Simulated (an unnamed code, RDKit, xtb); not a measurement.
# CH4FGeS: a search for the lowest isomer

Given the formula CH4FGeS (odd number of electrons) and nothing else, which arrangement of the atoms is the most stable in the gas at 298.15 K, and what are its properties?

Plan: many cheap relaxations first (GFN2-xTB), then density-functional screening, relaxation at r2SCAN-D4/def2-SVP, vibrations and a final energy. The numbers are computed, not measured.

5 further runs of the same task are left out: 5 set aside as unsound or not needed.

## Step 1: Candidates

All bonding patterns within simple valence rules are listed by program: one Lewis structure each, at most two rings and one unusual centre or charged pair. O–O, O–halogen and N–halogen bonds and N–N–N chains are not drawn. That gives 58 candidates.

c009 [F][GeH][CH2]S; c022 F[SH][CH]=[GeH2]; c024 F[C](S)[GeH3]; c089 C[S][GeH][F]; c094 [CH2]=[GeH][SH]F; c100 FC[S][GeH2]; c101 [CH3][GeH][S]F; c104 C/[SH]=[Ge]\[F]; c106 F/[C]=[SH]/[GeH3]; c110 C=[S@](F)[GeH2]; c134 C[S@H](F)#[Ge]; c141 F[C@@H]1[SH][GeH2]1; c148 [CH]=[S@](F)[GeH3]; c150 FC[SH]=[GeH]; c161 [CH3][Ge]([F])[SH]; c164 F[S@@H]1[CH2][GeH]1; c165 C/[SH]=[Ge]/[F]; c170 F[S@@H]1[CH][GeH2]1; c183 C=[SH][GeH][F]; c215 FS[CH][GeH3]; c276 F[CH2][GeH2][S]; c283 [F][Ge][CH2][SH2]; c295 F/C=[SH]/[GeH2]; c319 F[CH][S][GeH3]; c404 F/[C]=[SH]\[GeH3]; c410 FS[CH2][GeH2]; c416 [C]#[S@H](F)[GeH3]; c454 F[SH][CH2][GeH]; c456 F/[SH]=[C]/[GeH3]; c467 F[CH][GeH2][SH]; c479 F[C@H](S)[GeH2]; c500 F[CH2][GeH][SH]; c505 F[C@H]([SH2])[GeH]; c508 [F]/[GeH]=[CH]\[SH2]; c518 [CH2][S][GeH2][F]; c521 F[C@H]([S])[GeH3]; c527 F[S]1[CH2][GeH2]1; c541 [F][GeH2][CH]S; c566 F/[CH]=[GeH]/[SH2]; c606 [CH]=[Ge@H-]([F])[SH2+]; and 18 more.

Candidates are built by distance geometry, with a force field where one applies, in up to four conformers (letters a to d). 16 starts with atoms placed at random are added, to find patterns that the rules miss.

## Step 2: Search with GFN2-xTB

All 153 starts are relaxed the same way. One of them, c683a (enumerated, embedded by distance geometry and UFF), in full:

start.xyz

```xyz
8
c683a
C     -1.033942     1.693399     0.031043
F      1.255382     2.159561    -1.963042
Ge    -0.329339     2.675279    -1.439680
S     -1.730652     0.929019    -1.304142
H     -1.087924     3.829559    -2.151819
H     -1.791073     2.310314     0.684748
H     -0.324266     1.128143     0.601106
H     -3.051871     1.340176    -1.515084
```

Launch:

```
$ xtb start.xyz --gfn 2 --opt --uhf 1
```

Output, cut to the lines that bear on the results:

```text
* xtb version 6.7.1
[...]
          :  # basis functions                  32          :
[...]
          :  # electrons                        25          :
[...]
          :  Hamiltonian                  GFN2-xTB          :
[...]
          :  net charge                          0          :
          :  unpaired electrons                  1          :
[...]
   *** convergence criteria satisfied after 17 iterations ***
[...]
   *** GEOMETRY OPTIMIZATION CONVERGED AFTER 30 ITERATIONS ***
[...]
   *** convergence criteria satisfied after 3 iterations ***
[...]
         ::                     SUMMARY                     ::
         :::::::::::::::::::::::::::::::::::::::::::::::::::::
         :: total energy             -14.092607080835 Eh    ::
         :: gradient norm              0.000234294899 Eh/a0 ::
         :: HOMO-LUMO gap              3.636520813785 eV    ::
         ::.................................................::
         :: SCC energy               -14.152221949118 Eh    ::
         :: -> isotropic ES            0.009107874965 Eh    ::
         :: -> anisotropic ES          0.002403757906 Eh    ::
         :: -> anisotropic XC          0.002763953245 Eh    ::
         :: -> dispersion             -0.005015001596 Eh    ::
         :: repulsion energy           0.059614868283 Eh    ::
         :: add. restraining           0.000000000000 Eh    ::
         :: total charge              -0.000000000000 e     ::
         :::::::::::::::::::::::::::::::::::::::::::::::::::::
[...]
        13        1.0000           -0.3530345              -9.6066 (HOMO)
        14                         -0.2193948              -5.9700 (LUMO)
[...]
     #   Z          covCN         q      C6AA      α(0)
     1   6 C        3.640    -0.084    22.500     6.822
     2   9 F        0.711    -0.318    12.535     4.181
     3  32 Ge       2.543     0.304   216.003    28.808
     4  16 S        2.053    -0.099   145.207    20.281
     5   1 H        0.858    -0.078     4.885     3.463
     6   1 H        0.925     0.045     2.381     2.413
     7   1 H        0.926     0.069     2.099     2.265
     8   1 H        0.922     0.161     1.318     1.795
[...]
     #   Z sym  total        # sym  WBO       # sym  WBO       # sym  WBO
 ---------------------------------------------------------------------------
     1   6 C    3.882 --     4 S    1.143     6 H    0.972     7 H    0.965
                             3 Ge   0.678
     2   9 F    1.177 --     3 Ge   1.106
     3  32 Ge   2.769 --     2 F    1.106     5 H    0.788     1 C    0.678
                             4 S    0.171
     4  16 S    2.376 --     1 C    1.143     8 H    0.959     3 Ge   0.171
     5   1 H    0.977 --     3 Ge   0.788
     6   1 H    0.998 --     1 C    0.972
     7   1 H    0.995 --     1 C    0.965
     8   1 H    0.974 --     4 S    0.959
 ---------------------------------------------------------------------------
[...]
molecular dipole:
                 x           y           z       tot (Debye)
 q only:       -1.214       0.461       0.745
   full:       -1.271       0.507       1.117       4.490
molecular quadrupole (traceless):
[...]
          | TOTAL ENERGY              -14.092607080835 Eh   |
          | GRADIENT NORM               0.000234294899 Eh/α |
          | HOMO-LUMO GAP               3.636520813785 eV   |
           -------------------------------------------------
[...]
```

## Step 3: The minima found

153 of the 153 relaxations converged; 72 ended on a minimum already found. 81 distinct structures remain, the lowest 22 here:

| label | start | SMILES after | spin | energy (kcal/mol) | note |
| --- | --- | --- | --- | --- | --- |
| c476 | random | C.[F][Ge][S] | doublet | -11.2 | fell apart |
| c833b | drawn and random | [CH3][Ge]([F])[SH] | doublet | 0.0 | bonds changed |
| c110b | drawn | C[S][GeH][F] | doublet | 6.0 | bonds changed |
| c089c | drawn | C[S][GeH][F] | doublet | 6.1 |  |
| c089a | drawn | C[S][GeH][F] | doublet | 6.2 |  |
| c089b | drawn | C[S][GeH][F] | doublet | 7.6 |  |
| c902a | drawn | C[S][GeH][F] | doublet | 9.6 | bonds changed |
| c755a | drawn | [CH3][Ge@H]([F])[S] | doublet | 16.7 |  |
| c104a | drawn | [CH3][SH][Ge][F] ‡ | doublet | 18.7 |  |
| c134b | drawn | C[SH][Ge][F] | doublet | 21.2 | bonds changed |
| c009b | drawn | [F][GeH][CH2]S | doublet | 28.8 |  |
| c683a | drawn | [F][GeH][CH2]S | doublet | 31.4 | bonds changed |
| c559 | random | [CH2][S][Ge][F].[H][H] | doublet | 31.8 | fell apart |
| c454b | drawn | [F][GeH][CH2]S | doublet | 32.1 | bonds changed |
| c831 | random and drawn | [F][GeH][CH2]S | doublet | 34.7 |  |
| c009a | drawn | [F][GeH][CH2]S | doublet | 34.7 |  |
| c418 | random | F.[CH3][Ge][S] | doublet | 35.2 | fell apart |
| c910a | drawn | [F][GeH2][CH2][S] | doublet | 41.6 |  |
| c183b | drawn | [CH2][SH][GeH][F] ‡ | doublet | 42.0 |  |
| c183c | drawn | C=[SH][GeH][F] | doublet | 42.5 |  |
| c527a | drawn | [F][GeH2][CH2][S] | doublet | 42.6 | bonds changed |
| c518b | drawn | [CH2][S][GeH2][F] | doublet | 44.6 |  |

‡ marks the bonded skeleton alone, with all bonds drawn single: no Lewis structure was assigned that passes a check against the bond lengths.

GFN2-xTB has no spin polarisation, so it can't rank spin states and is rough for open shells.

## Step 4: Second filter: single points

A choice of the minima (the low ones first, few conformers of a pattern, up to a cap) and the lowest that fell apart get a single point at r2SCAN-D4/def2-SVP on the tight-binding geometry, and one at HF/STO-3G for comparison. Within 40 kcal/mol but not screened, among others: c089a, c089b, c902a, c454b, c831, c009a. The first, c833b:

input.yaml

```yaml
crystal:
  periodic: [false, false, false]
  atoms:
    - {symbol: C, position_ang: [-2.216164, 2.493440, -1.342147]}
    - {symbol: F, position_ang: [0.531240, 3.235087, -0.554713]}
    - {symbol: Ge, position_ang: [-0.228833, 1.914926, -1.586907]}
    - {symbol: S, position_ang: [0.083874, 0.146074, -0.136033]}
    - {symbol: H, position_ang: [-2.845514, 1.633594, -1.540485]}
    - {symbol: H, position_ang: [-2.443475, 3.307228, -2.019542]}
    - {symbol: H, position_ang: [-2.296608, 2.814884, -0.309474]}
    - {symbol: H, position_ang: [1.016688, 0.802214, 0.537116]}
basis:
  gaussian: {orbitals: def2-SVP}
magnetization: {spin_polarized: true, initial_magnetization: 1}
hamiltonian: {xc: {name: r2SCAN}, dispersion: d4}
scf: {lower_state_search: "off"}
output: {orbitals: {seedname: orbitals}}
```

Launch:

```
$ dft run input.yaml --threads 2 --pin off --max-ram 4350MiB --events-out events.jsonl --progress --plain --runs-dir runs
```

Output, cut to the lines that bear on the results:

```text
Warning: RAYON_NUM_THREADS=2 ignored (pool sized by the plan → 2); use --threads N
Functional definition: r2SCAN
  name "r2SCAN"
[...]
1094 factors; their error is unknown
[...]
mean field -71157.42999693 eV, -2614.9873201488 hartree, gradient 8.8e-6 eV, S^2 0.755840; 0 other end points of the search recorded, 0 dependent functions left out
reference -71157.43000698 eV, -2614.9873205181 hartree; 34, 33 occupied and 64, 65 virtual orbitals, 1094 factors
Total energy: -71157.46965593 eV, -2614.9887775903 hartree
Checks for a lower state left out: stability, starts, cluster_reference, orbital_swaps, neighbouring_geometries, increment
```

It took 2 s on 2 threads of Intel Xeon 6975P-C (Granite Rapids), shared host.

Relative energies in kcal/mol, each column from its lowest structure that stays in one piece:

| label | SMILES | spin | GFN2-xTB | HF/STO-3G | r2SCAN-D4/def2-SVP |
| --- | --- | --- | --- | --- | --- |
| c833b | [CH3][Ge]([F])[SH] | doublet | 0.0 | 31.3 | 0.0 |
| c755a | [CH3][Ge@H]([F])[S] | doublet | 16.7 | 0.0 | 3.2 |
| c476 | C.[F][Ge][S] | doublet | -11.2 | 44.8 | 11.3 |
| c110b | C[S][GeH][F] | doublet | 6.0 | 44.1 | 13.0 |
| c089c | C[S][GeH][F] | doublet | 6.1 | 44.9 | 13.6 |
| c104a | [CH3][SH][Ge][F] ‡ | doublet | 18.7 | 76.4 | 22.9 |
| c134b | C[SH][Ge][F] | doublet | 21.2 | 77.5 | 25.6 |
| c009b | [F][GeH][CH2]S | doublet | 28.8 | 76.4 | 31.6 |
| c683a | [F][GeH][CH2]S | doublet | 31.4 | 74.0 | 33.2 |

‡ marks the bonded skeleton alone, with all bonds drawn single: no Lewis structure was assigned that passes a check against the bond lengths.

Measured from c833b, GFN2-xTB misplaces c755a by 14 kcal/mol against r2SCAN-D4/def2-SVP, so minima dropped on its energies alone could hide the lowest isomer.

## Step 5: A second chance for lost patterns

Some ordinary bonding patterns rearranged or fell apart under GFN2-xTB. Their starts are relaxed at r2SCAN-D4/def2-SVP instead (label ending in r). The first, c094ar:

input.yaml

```yaml
crystal:
  periodic: [false, false, false]
  atoms:
    - {symbol: C, position_ang: [-2.653890, 2.118402, -0.919115]}
    - {symbol: F, position_ang: [1.583377, 2.960106, -0.509585]}
    - {symbol: Ge, position_ang: [-0.981162, 1.840744, -1.471681]}
    - {symbol: S, position_ang: [0.337285, 2.058302, 0.139660]}
    - {symbol: H, position_ang: [-3.298374, 1.963036, -1.779493]}
    - {symbol: H, position_ang: [-3.177573, 2.443165, -0.034668]}
    - {symbol: H, position_ang: [-0.698958, 1.853358, -2.925429]}
    - {symbol: H, position_ang: [0.941393, 0.864730, 0.488966]}
basis:
  gaussian:
    orbitals: def2-SVP
magnetization:
  spin_polarized: true
  initial_magnetization: 1
relax:
  f_tol: 0.01
output:
  orbitals: {seedname: orbitals}
hamiltonian:
  xc: {name: r2SCAN}
  dispersion: d4
```

Launch:

```
$ dft run input.yaml --threads 2 --pin off --max-ram 4350MiB --events-out events.jsonl --progress --plain --runs-dir runs
```

Output, cut to the lines that bear on the results:

```text
Warning: RAYON_NUM_THREADS=2 ignored (pool sized by the plan → 2); use --threads N
[...]
[... 2 set-up lines as earlier in the session ...]
[...]
1094 factors; their error is unknown
[...]
mean field -71151.89559965 eV, -2614.7839348003 hartree, gradient 2.3e-5 eV, S^2 0.818542; 3 other end points of the search recorded, 0 dependent functions left out
[...]
reference -71151.89560960 eV, -2614.7839351659 hartree; 34, 33 occupied and 64, 65 virtual orbitals, 1094 factors
relax step   1: F+E_penalty+E_count = -71151.93628398 eV  Δ(F+E_penalty+E_count) = +0.000e0 eV  max|allowed force component| = 3.107e0 eV/Å  Δτ_max = 0.0000 Å  (70 SCF iters, accepted)
[...]
relax step   4: F+E_penalty+E_count = -71153.30390534 eV  Δ(F+E_penalty+E_count) = -1.639e-1 eV  max|allowed force component| = 5.918e-1 eV/Å  Δτ_max = 0.1974 Å  (46 SCF iters, accepted)
[...]
reference -71153.45914386 eV, -2614.8413939899 hartree; 34, 33 occupied and 64, 65 virtual orbitals, 1094 factors
Total energy: -71153.49829629 eV, -2614.8428328151 hartree
Atom 0 at    -2.769883     2.268411    -1.068054 Å, force    -0.004325     0.002876     0.001898 eV/Å
Atom 1 at     1.658342     3.261574     0.268914 Å, force     0.001898     0.001321    -0.000300 eV/Å
Atom 2 at    -1.191010     1.307754    -1.276784 Å, force     0.003815    -0.003487    -0.000248 eV/Å
Atom 3 at     0.398341     1.955279     0.167535 Å, force    -0.005587    -0.000774     0.001944 eV/Å
Atom 4 at    -3.551364     2.238070    -1.835431 Å, force     0.002121     0.000072     0.001178 eV/Å
Atom 5 at    -3.077545     2.660128    -0.092429 Å, force     0.001100    -0.000581    -0.002895 eV/Å
Atom 6 at    -0.732086     1.248358    -2.752480 Å, force    -0.001283     0.000591     0.000029 eV/Å
Atom 7 at     1.317303     1.162269    -0.422616 Å, force     0.002261    -0.000018    -0.001606 eV/Å
Dipole moment:    -0.398372    -0.451613    -0.247978 e Å
```

Wall time 57 s (2 threads of Intel Xeon 6975P-C (Granite Rapids), shared host).

Energies at r2SCAN-D4/def2-SVP after that relaxation, from the lowest structure of the screen (which was not relaxed at this level):

| label | SMILES | spin | energy (kcal/mol) |
| --- | --- | --- | --- |
| c094ar | [CH2]=[GeH][SH]F | doublet | 91.6 |
| c150ar | [F][CH2][SH][GeH] ‡ | doublet | 62.4 |
| c164ar | [F][SH][CH2][GeH] ‡ | doublet | 92.1 |

‡ marks the bonded skeleton alone, with all bonds drawn single: no Lewis structure was assigned that passes a check against the bond lengths.

## Step 6: Refinement at r2SCAN-D4/def2-SVP

4 candidates are relaxed at r2SCAN-D4/def2-SVP (chosen among the lowest in one piece). The first, c833b:

input.yaml

```yaml
crystal:
  periodic: [false, false, false]
  atoms:
    - {symbol: C, position_ang: [-2.216164, 2.493440, -1.342147]}
    - {symbol: F, position_ang: [0.531240, 3.235087, -0.554713]}
    - {symbol: Ge, position_ang: [-0.228833, 1.914926, -1.586907]}
    - {symbol: S, position_ang: [0.083874, 0.146074, -0.136033]}
    - {symbol: H, position_ang: [-2.845514, 1.633594, -1.540485]}
    - {symbol: H, position_ang: [-2.443475, 3.307228, -2.019542]}
    - {symbol: H, position_ang: [-2.296608, 2.814884, -0.309474]}
    - {symbol: H, position_ang: [1.016688, 0.802214, 0.537116]}
basis:
  gaussian: {orbitals: def2-SVP}
magnetization: {spin_polarized: true, initial_magnetization: 1}
hamiltonian: {xc: {name: r2SCAN}, dispersion: d4}
relax: {f_tol: 0.003}
```

Launch:

```
$ dft run input.yaml --threads 2 --pin off --max-ram 4350MiB --events-out events.jsonl --progress --plain --runs-dir runs
```

Output, cut to the lines that bear on the results:

```text
Warning: RAYON_NUM_THREADS=2 ignored (pool sized by the plan → 2); use --threads N
[...]
[... 2 set-up lines as earlier in the session ...]
[...]
1094 factors; their error is unknown
[...]
mean field -71157.42999693 eV, -2614.9873201488 hartree, gradient 8.2e-5 eV, S^2 0.755840; 0 other end points of the search recorded, 0 dependent functions left out
[...]
reference -71157.43000698 eV, -2614.9873205181 hartree; 34, 33 occupied and 64, 65 virtual orbitals, 1094 factors
relax step   1: F+E_penalty+E_count = -71157.46964589 eV  Δ(F+E_penalty+E_count) = +0.000e0 eV  max|allowed force component| = 1.960e0 eV/Å  Δτ_max = 0.0000 Å  (35 SCF iters, accepted)
[...]
relax step   5: F+E_penalty+E_count = -71157.71151008 eV  Δ(F+E_penalty+E_count) = -1.824e-2 eV  max|allowed force component| = 2.086e-1 eV/Å  Δτ_max = 0.1578 Å  (36 SCF iters, accepted)
[...]
reference -71157.68327096 eV, -2614.9966277975 hartree; 34, 33 occupied and 64, 65 virtual orbitals, 1094 factors
Total energy: -71157.72285492 eV, -2614.9980824813 hartree
Atom 0 at    -2.197653     2.477592    -1.352215 Å, force    -0.000275    -0.001576     0.000289 eV/Å
Atom 1 at     0.523689     3.397714    -0.578251 Å, force    -0.000573    -0.000547     0.000172 eV/Å
Atom 2 at    -0.288385     2.020611    -1.314900 Å, force    -0.001046     0.000806    -0.000265 eV/Å
Atom 3 at    -0.061720     0.291250     0.099375 Å, force     0.001160     0.000649    -0.000032 eV/Å
Atom 4 at    -2.788959     1.584584    -1.600782 Å, force     0.000407     0.000383    -0.000027 eV/Å
Atom 5 at    -2.389146     3.265699    -2.093575 Å, force     0.000294     0.000182     0.000235 eV/Å
Atom 6 at    -2.468075     2.841168    -0.348680 Å, force     0.000993     0.000525    -0.000477 eV/Å
Atom 7 at     1.271456     0.468828     0.236841 Å, force    -0.000959    -0.000421     0.000104 eV/Å
Dipole moment:    -0.206721    -0.086292    -0.232275 e Å
```

Run time: 58 s. Hardware: 2 threads of Intel Xeon 6975P-C (Granite Rapids), shared host.

Energy change by step (eV): 0.0000, -0.1079, -0.1961, -0.2236, -0.2419, -0.2338, -0.2457, -0.2490, -0.2451, -0.2514, -0.2520, -0.2531, -0.2529, -0.2531, -0.2532, -0.2532.

After the run. Bond lengths: C1–Ge3 1.964 Å, F2–Ge3 1.760 Å, Ge3–S4 2.245 Å, C1–H5 1.099 Å, C1–H6 1.099 Å, C1–H7 1.101 Å, S4–H8 1.352 Å. Angles: C1–Ge3–F2 105.9°, C1–Ge3–S4 106.8°, F2–Ge3–S4 107.0°, Ge3–C1–H5 109.8°, Ge3–C1–H6 110.4°, Ge3–C1–H7 107.4°, Ge3–S4–H8 93.6°, H5–C1–H6 109.7°, H5–C1–H7 110.0°, H6–C1–H7 109.6°.

## Step 7: After refinement

| label | spin | r2SCAN-D4/def2-SVP (kcal/mol) | r2SCAN-D4/def2-SVP, relaxed (kcal/mol) | time | note |
| --- | --- | --- | --- | --- | --- |
| c833b | doublet | 0.0 | 0.0 | 58 s |  |
| c755a | doublet | 3.2 | 7.0 | 75 s |  |
| c089c | doublet | 13.6 | 12.3 | 69 s | same minimum as c110b |
| c110b | doublet | 13.0 | 12.3 | 64 s |  |

c833b: Bond lengths: C1–Ge3 1.964 Å, F2–Ge3 1.760 Å, Ge3–S4 2.245 Å, C1–H5 1.099 Å, C1–H6 1.099 Å, C1–H7 1.101 Å, S4–H8 1.352 Å. Angles: C1–Ge3–F2 105.9°, C1–Ge3–S4 106.8°, F2–Ge3–S4 107.0°, Ge3–C1–H5 109.8°, Ge3–C1–H6 110.4°, Ge3–C1–H7 107.4°, Ge3–S4–H8 93.6°, H5–C1–H6 109.7°, H5–C1–H7 110.0°, H6–C1–H7 109.6°.

c755a: Bond lengths: C1–Ge3 1.939 Å, F2–Ge3 1.750 Å, Ge3–S4 2.196 Å, C1–H5 1.099 Å, C1–H6 1.100 Å, C1–H7 1.099 Å, Ge3–H8 1.536 Å. Some angles: C1–Ge3–F2 105.9°, C1–Ge3–S4 110.2°, F2–Ge3–S4 110.6°, C1–Ge3–H8 116.1°, F2–Ge3–H8 105.3°, S4–Ge3–H8 108.6°, Ge3–C1–H5 109.7°, Ge3–C1–H6 108.8°, Ge3–C1–H7 110.3°, H5–C1–H6 109.0°.

c089c: Bond lengths: F2–Ge3 1.763 Å, C1–S4 1.831 Å, Ge3–S4 2.230 Å, C1–H5 1.099 Å, C1–H6 1.099 Å, C1–H7 1.098 Å, Ge3–H8 1.562 Å. Angles: F2–Ge3–S4 104.7°, C1–S4–Ge3 99.3°, F2–Ge3–H8 106.2°, S4–Ge3–H8 106.7°, S4–C1–H5 106.5°, S4–C1–H6 110.7°, S4–C1–H7 110.4°, H5–C1–H6 109.2°, H5–C1–H7 109.6°, H6–C1–H7 110.4°.

c110b: Bond lengths: F2–Ge3 1.763 Å, C1–S4 1.831 Å, Ge3–S4 2.230 Å, C1–H5 1.099 Å, C1–H6 1.099 Å, Ge3–H7 1.562 Å, C1–H8 1.098 Å. Angles: F2–Ge3–S4 104.7°, C1–S4–Ge3 99.3°, F2–Ge3–H7 106.2°, S4–Ge3–H7 106.7°, S4–C1–H5 110.7°, S4–C1–H6 106.5°, S4–C1–H8 110.4°, H5–C1–H6 109.2°, H5–C1–H8 110.4°, H6–C1–H8 109.6°.

## Step 8: Are they minima? Harmonic frequencies

The lowest few in one piece go on as finalists. Harmonic vibrations at r2SCAN-D4/def2-SVP test each finalist and give the zero-point energy and the thermal terms. The first, c833b:

input.yaml

```yaml
crystal:
  periodic: [false, false, false]
  atoms:
    - {symbol: C, position_ang: [-2.197653, 2.477592, -1.352215]}
    - {symbol: F, position_ang: [0.523689, 3.397714, -0.578251]}
    - {symbol: Ge, position_ang: [-0.288385, 2.020611, -1.314900]}
    - {symbol: S, position_ang: [-0.061720, 0.291250, 0.099375]}
    - {symbol: H, position_ang: [-2.788959, 1.584584, -1.600782]}
    - {symbol: H, position_ang: [-2.389146, 3.265699, -2.093575]}
    - {symbol: H, position_ang: [-2.468075, 2.841168, -0.348680]}
    - {symbol: H, position_ang: [1.271456, 0.468828, 0.236841]}
basis:
  gaussian:
    orbitals: def2-SVP
scf:
  lower_state_search: off
hamiltonian:
  xc: {name: r2SCAN}
  dispersion: d4
phonons: {}
magnetization:
  spin_polarized: true
  initial_magnetization: 1
```

Launch:

```
$ dft run input.yaml --threads 2 --pin off --max-ram 4350MiB --events-out events.jsonl --progress --plain --runs-dir runs
```

Output, cut to the lines that bear on the results:

```text
Warning: RAYON_NUM_THREADS=2 ignored (pool sized by the plan → 2); use --threads N
[... 2 set-up lines as earlier in the session ...]
[...]
1094 factors; their error is unknown
[...]
mean field -71157.68324483 eV, -2614.9966268373 hartree, gradient 3.8e-6 eV, S^2 0.753129; 0 other end points of the search recorded, 0 dependent functions left out
[...]
reference -71157.68325504 eV, -2614.9966272126 hartree; 34, 33 occupied and 64, 65 virtual orbitals, 1094 factors
[...]
1094 factors; their error is unknown
mean field -71157.68314026 eV, -2614.9966229944 hartree, gradient 3.2e-6 eV, S^2 0.753119; 0 other end points of the search recorded, 0 dependent functions left out
[...]
reference -71157.68315047 eV, -2614.9966233698 hartree; 34, 33 occupied and 64, 65 virtual orbitals, 1094 factors
[...]
1094 factors; their error is unknown
[...]
Atom 1 at     0.523689     3.397714    -0.578251 Å, force    -0.000541    -0.001054     0.000390 eV/Å
Atom 2 at    -0.288385     2.020611    -1.314900 Å, force    -0.001446     0.000557    -0.000285 eV/Å
Atom 3 at    -0.061720     0.291250     0.099375 Å, force     0.001365     0.001166    -0.000205 eV/Å
Atom 4 at    -2.788959     1.584584    -1.600782 Å, force     0.000483     0.000331    -0.000033 eV/Å
Atom 5 at    -2.389146     3.265699    -2.093575 Å, force     0.000267     0.000121     0.000212 eV/Å
Atom 6 at    -2.468075     2.841168    -0.348680 Å, force     0.000944     0.000486    -0.000509 eV/Å
Atom 7 at     1.271456     0.468828     0.236841 Å, force    -0.000858    -0.000378     0.000167 eV/Å
Dipole moment:    -0.206705    -0.086283    -0.232271 e Å
Vibrations: 89.69 111.51 152.84 189.20 217.64 380.40 567.60 666.87 681.79 751.00 793.40 1202.30 1410.55 1422.01 2700.96 3045.42 3169.51 3180.49 cm⁻¹, zero-point energy 1.285293 eV
Checks for a lower state left out: stability, starts, cluster_reference, orbital_swaps, neighbouring_geometries, increment
```

Wall time 79 s (2 threads of Intel Xeon 6975P-C (Granite Rapids), shared host).

(Part 1 of 2 ends here.)
